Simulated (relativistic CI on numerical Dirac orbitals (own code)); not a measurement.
# Md: one ion under different settings

Aim: see what numerical and physical settings do to the SCF, the total energy and the lowest levels of Md.

The numbers are computed with relativistic CI on numerical Dirac orbitals (own code) version 3 (Dirac-Coulomb-Breit CI, KLI orbitals optimised for each configuration, model QED (radiative potential, 1s self-energy scaled to tabulated hydrogen-like ionisation energies), numerical settings as typed), except any that are marked as measured or tabulated.

**1. Starting point**

| Property | Result |
| --- | --- |
| ion | Md (Md I) |
| nuclear charge | 101 |
| electrons | 101 |
| isotope | A = 258 |

**2. The usual input**

Input settings:

```ini
atom Md  Z=101  charge=0  electrons=101
nucleus A=258  rms_radius_fm=5.8921
hamiltonian dirac-coulomb  breit=on  qed=on  c_scale=1
orbitals kli  potential=per-configuration
slater_scale 1
correlation none
mixing on
grid step=0.0125 r_max=323.6
scf mixing=0.4 start=green max_iterations=150 tolerance=2e-08 node_fill=0.05
configurations
  [Rn] 5f13 7s2
end
```

Started as:

```
> python run_levels.py task.json out
```

The settings of every run stand in task.json; they run in order.

Main fields of the result record, rounded:

```text
status: converged
levels [i, E_cm, J2, conf, term, w_term, w_jj]:
  - [0, 0, 7, "5f13", "2F*", 1, 1]
  - [1, 16209.857, 5, "5f13", "2F*", 1, 1]
total_energy [Ha]: -35701.574872
n_levels_all: 2
overlap: 2.17652e-11
scf_iterations: [15]
orbital_energies [Ha]: {"1s": -5351.23, "2s": -1036.41, "2p1/2": -1004.07, "2p3/2": -778.338, "3s": -269.105, "3p1/2": -253.956, "3p3/2": -200.712, "3d3/2": -176.969, "3d5/2": -166.822, "4s": -72.185, "4p1/2": -65.0861, "4p3/2": -50.5516, "4d3/2": -39.3905, "4d5/2": -36.8216, "4f5/2": -22.1304, "4f7/2": -21.4135, "5s": -16.553, "5p1/2": -13.605, "5p3/2": -9.8563, "5d3/2": -5.55283, "5d5/2": -5.00308, "6s": -2.31757, "6p1/2": -1.43598, "6p3/2": -0.861585, "7s": -0.205331, "5f5/2": -0.303079, "5f7/2": -0.225872}
configurations [conf, odd, states, E_av_Ha, breit_Ha, qed_Ha]:
  - ["5f13", 1, 14, -35792.87457, 53.19, 38.14]
scf_steps of the first configuration [iteration, E_Ha, residual, outer_eigenvalue_Ha]:
  - [1, -35765.10224, 2.3, -0.359]
  - [2, -35789.64595, 0.96, -0.2084]
  - [3, -35791.91305, 0.576, -0.2757]
  - [4, -35792.64708, 0.291, -0.2497]
  - [5, -35792.87521, 0.0442, -0.2169]
  - [6, -35792.86741, 0.0246, -0.2099]
  - [7, -35792.87148, 0.0124, -0.2082]
  - [8, -35792.87554, 0.00629, -0.206]
  - [9, -35792.87485, 0.00196, -0.2057]
  - [10, -35792.87457, 0.000104, -0.2055]
  - [11, -35792.87457, 4.36e-06, -0.2053]
  - [12, -35792.87457, 1.59e-06, -0.2053]
  - [13, -35792.87457, 1.9e-07, -0.2053]
  - [14, -35792.87457, 2.46e-08, -0.2053]
  - [15, -35792.87457, 7.19e-09, -0.2053]
```

Run time: 0.2 s. Hardware: 1 thread of Neoverse-V1, shared host.

**3. Start potential bare, QED terms off, potential mixing 0.1**

Input settings:

```ini
atom Md  Z=101  charge=0  electrons=101
nucleus A=258  rms_radius_fm=5.8921
hamiltonian dirac-coulomb  breit=on  qed=off  c_scale=1
orbitals kli  potential=per-configuration
slater_scale 1
correlation none
mixing on
grid step=0.0125 r_max=323.6
scf mixing=0.1 start=bare max_iterations=150 tolerance=2e-08 node_fill=0.05
configurations
  [Rn] 5f13 7s2
end
```

Result record:

```text
status: converged
levels [i, E_cm, J2, conf, term, w_term]:
  - [0, 0, 7, "5f13", "2F*", 1]
  - [1, 16153.71, 5, "5f13", "2F*", 1]
total_energy [Ha]: -35739.715286
n_levels_all: 2
overlap: 2.17642e-11
scf_iterations: [60]
orbital_energies [Ha]: {"1s": -5351.23, "2s": -1036.41, "2p1/2": -1004.07, "2p3/2": -778.338, "3s": -269.105, "3p1/2": -253.956, "3p3/2": -200.712, "3d3/2": -176.969, "3d5/2": -166.822, "4s": -72.185, "4p1/2": -65.0861, "4p3/2": -50.5516, "4d3/2": -39.3905, "4d5/2": -36.8216, "4f5/2": -22.1304, "4f7/2": -21.4135, "5s": -16.553, "5p1/2": -13.605, "5p3/2": -9.8563, "5d3/2": -5.55283, "5d5/2": -5.00308, "6s": -2.31757, "6p1/2": -1.43598, "6p3/2": -0.861585, "7s": -0.205331, "5f5/2": -0.303079, "5f7/2": -0.225872}
configurations [conf, odd, states, E_av_Ha, breit_Ha, qed_Ha]:
  - ["5f13", 1, 14, -35792.87457, 53.19, 0]
scf_steps of the first configuration [iteration, E_Ha, residual, outer_eigenvalue_Ha]:
  - [1, -31348.23987, 23.8, -113.3]
  - [2, -32193.75941, 22, -95.97]
  - [3, -33166.31694, 25.9, -1.071]
  - [4, -32350.52668, 37.9, -0.4379]
  - [5, -33816.32884, 20.2, -2.577]
  - [6, -33191.00874, 27.4, -0.4334]
  - [7, -35559.43408, 6.61, -0.4029]
  - [8, -35503.18885, 7.05, -0.04038]
  - [9, -35690.61637, 3.92, -0.06115]
  - [10, -35718.1352, 3.22, -0.06584]
  - ["...", "...", "...", "..."]
  - [51, -35792.87457, 6.05e-06, -0.2053]
  - [52, -35792.87457, 3.58e-06, -0.2053]
  - [53, -35792.87457, 2.72e-06, -0.2053]
  - [54, -35792.87457, 3.14e-07, -0.2053]
  - [55, -35792.87457, 5.03e-07, -0.2053]
  - [56, -35792.87457, 4.71e-07, -0.2053]
  - [57, -35792.87457, 1.35e-07, -0.2053]
  - [58, -35792.87457, 9.67e-08, -0.2053]
  - [59, -35792.87457, 2.3e-08, -0.2053]
  - [60, -35792.87457, 1.9e-08, -0.2053]
```

Run time: 0.51 s. Hardware: 1 thread of Neoverse-V1, shared host.

**4. QED terms off, end of the grid 970.8**

Settings: those of step 3 with these lines changed.

```diff
@@ -7,4 +7,4 @@
 mixing on
-grid step=0.0125 r_max=323.6
-scf mixing=0.1 start=bare max_iterations=150 tolerance=2e-08 node_fill=0.05
+grid step=0.0125 r_max=970.8
+scf mixing=0.4 start=green max_iterations=150 tolerance=2e-08 node_fill=0.05
 configurations
```

Result record:

```text
status: converged
levels [i, E_cm, J2, conf, term, w_term]:
  - [0, 0, 7, "5f13", "2F*", 1]
  - [1, 16153.71, 5, "5f13", "2F*", 1]
total_energy [Ha]: -35739.715286
n_levels_all: 2
overlap: 2.17655e-11
scf_iterations: [15]
orbital_energies [Ha]: {"1s": -5351.23, "2s": -1036.41, "2p1/2": -1004.07, "2p3/2": -778.338, "3s": -269.105, "3p1/2": -253.956, "3p3/2": -200.712, "3d3/2": -176.969, "3d5/2": -166.822, "4s": -72.185, "4p1/2": -65.0861, "4p3/2": -50.5516, "4d3/2": -39.3905, "4d5/2": -36.8216, "4f5/2": -22.1304, "4f7/2": -21.4135, "5s": -16.553, "5p1/2": -13.605, "5p3/2": -9.8563, "5d3/2": -5.55283, "5d5/2": -5.00308, "6s": -2.31757, "6p1/2": -1.43598, "6p3/2": -0.861585, "7s": -0.205331, "5f5/2": -0.303079, "5f7/2": -0.225872}
configurations [conf, odd, states, E_av_Ha, breit_Ha, qed_Ha]:
  - ["5f13", 1, 14, -35792.87457, 53.19, 0]
scf_steps of the first configuration [iteration, E_Ha, residual, outer_eigenvalue_Ha]:
  - [1, -35765.10224, 2.3, -0.359]
  - [2, -35789.64595, 0.96, -0.2084]
  - [3, -35791.91305, 0.576, -0.2757]
  - [4, -35792.64708, 0.291, -0.2497]
  - [5, -35792.87521, 0.0442, -0.2169]
  - [6, -35792.86741, 0.0246, -0.2099]
  - [7, -35792.87148, 0.0124, -0.2082]
  - [8, -35792.87554, 0.00629, -0.206]
  - [9, -35792.87485, 0.00196, -0.2057]
  - [10, -35792.87457, 0.000104, -0.2055]
  - [11, -35792.87457, 4.36e-06, -0.2053]
  - [12, -35792.87457, 1.59e-06, -0.2053]
  - [13, -35792.87457, 1.9e-07, -0.2053]
  - [14, -35792.87457, 2.46e-08, -0.2053]
  - [15, -35792.87457, 7.19e-09, -0.2053]
```

Wall time 0.18 s (1 thread of Neoverse-V1, shared host).

**5. Node fill 0.01, nuclear radius 7.6597, Slater scale 0.6**

Input settings:

```ini
atom Md  Z=101  charge=0  electrons=101
nucleus A=258  rms_radius_fm=7.6597
hamiltonian dirac-coulomb  breit=on  qed=on  c_scale=1
orbitals kli  potential=per-configuration
slater_scale 0.6
correlation none
mixing on
grid step=0.0125 r_max=323.6
scf mixing=0.4 start=green max_iterations=150 tolerance=2e-08 node_fill=0.01
configurations
  [Rn] 5f13 7s2
end
```

Result record:

```text
status: converged
levels [i, E_cm, J2, conf, term, w_term]:
  - [0, 0, 7, "5f13", "2F*", 1]
  - [1, 15466.003, 5, "5f13", "2F*", 1]
total_energy [Ha]: -35682.671305
n_levels_all: 2
overlap: 2.20163e-11
scf_iterations: [15]
orbital_energies [Ha]: {"1s": -5344.62, "2s": -1035.43, "2p1/2": -1004.33, "2p3/2": -778.731, "3s": -268.952, "3p1/2": -254.102, "3p3/2": -200.887, "3d3/2": -177.16, "3d5/2": -167.003, "4s": -72.168, "4p1/2": -65.154, "4p3/2": -50.6242, "4d3/2": -39.4654, "4d5/2": -36.8929, "4f5/2": -22.1999, "4f7/2": -21.4813, "5s": -16.5491, "5p1/2": -13.6235, "5p3/2": -9.87079, "5d3/2": -5.56615, "5d5/2": -5.0151, "6s": -2.31942, "6p1/2": -1.44169, "6p3/2": -0.865991, "7s": -0.206122, "5f5/2": -0.310489, "5f7/2": -0.232876}
configurations [conf, odd, states, E_av_Ha, breit_Ha, qed_Ha]:
  - ["5f13", 1, 14, -35773.5583, 53.12, 37.8]
scf_steps of the first configuration [iteration, E_Ha, residual, outer_eigenvalue_Ha]:
  - [1, -35745.84038, 2.28, -0.3582]
  - [2, -35770.32401, 0.953, -0.2089]
  - [3, -35772.53315, 0.579, -0.2803]
  - [4, -35773.28478, 0.308, -0.2555]
  - [5, -35773.55736, 0.0394, -0.2202]
  - [6, -35773.55387, 0.0243, -0.2107]
  - [7, -35773.55578, 0.0144, -0.2102]
  - [8, -35773.55886, 0.00654, -0.2071]
  - [9, -35773.55848, 0.00215, -0.2067]
  - [10, -35773.5583, 0.000142, -0.2063]
  - [11, -35773.55831, 2.84e-06, -0.2061]
  - [12, -35773.5583, 1.6e-06, -0.2061]
  - [13, -35773.5583, 4.99e-07, -0.2061]
  - [14, -35773.5583, 5.35e-08, -0.2061]
  - [15, -35773.5583, 1.55e-08, -0.2061]
```

Run time: 0.2 s. Hardware: 1 thread of Neoverse-V1, shared host.

The changed nuclear radius is not that of the isotope named.

**6. The runs side by side**

| setting | total energy less usual (Ha) | largest shift of a level among the lowest eight of both runs, same label and place (cm⁻¹) | SCF iterations | time | lowest level | kind of change |
| --- | --- | --- | --- | --- | --- | --- |
| usual | 0 | 0 | 15 | 0.2 s | 5f13 2F°7/2 | - |
| start potential bare, QED terms off, potential mixing 0.1 | -38.1 | 56.1 | 60 | 0.51 s | 5f13 2F°7/2 | model term |
| QED terms off, end of the grid 970.8 | -38.1 | 56.1 | 15 | 0.18 s | 5f13 2F°7/2 | model term |
| node fill 0.01, nuclear radius 7.6597, Slater scale 0.6 | 18.9 | 744 | 15 | 0.2 s | 5f13 2F°7/2 | unphysical constant |

**7. What came out**

```
                    quantity           value
lowest level, usual settings     5f13 2F°7/2
                total energy  -35701.5749 Ha
            first excitation    16209.9 cm⁻¹
```

What this shows: Among the runs whose levels can be followed, they move most under «node fill 0.01, nuclear radius 7.6597, Slater scale 0.6» (unphysical constant), by up to 744 cm⁻¹. «Start potential bare, QED terms off, potential mixing 0.1» costs 60 SCF iterations against 15. Only the listed configurations are in the model. In a near-neutral ion this small CI can misplace whole configurations by 10,000 cm⁻¹ or more, above all where the count of f electrons changes.
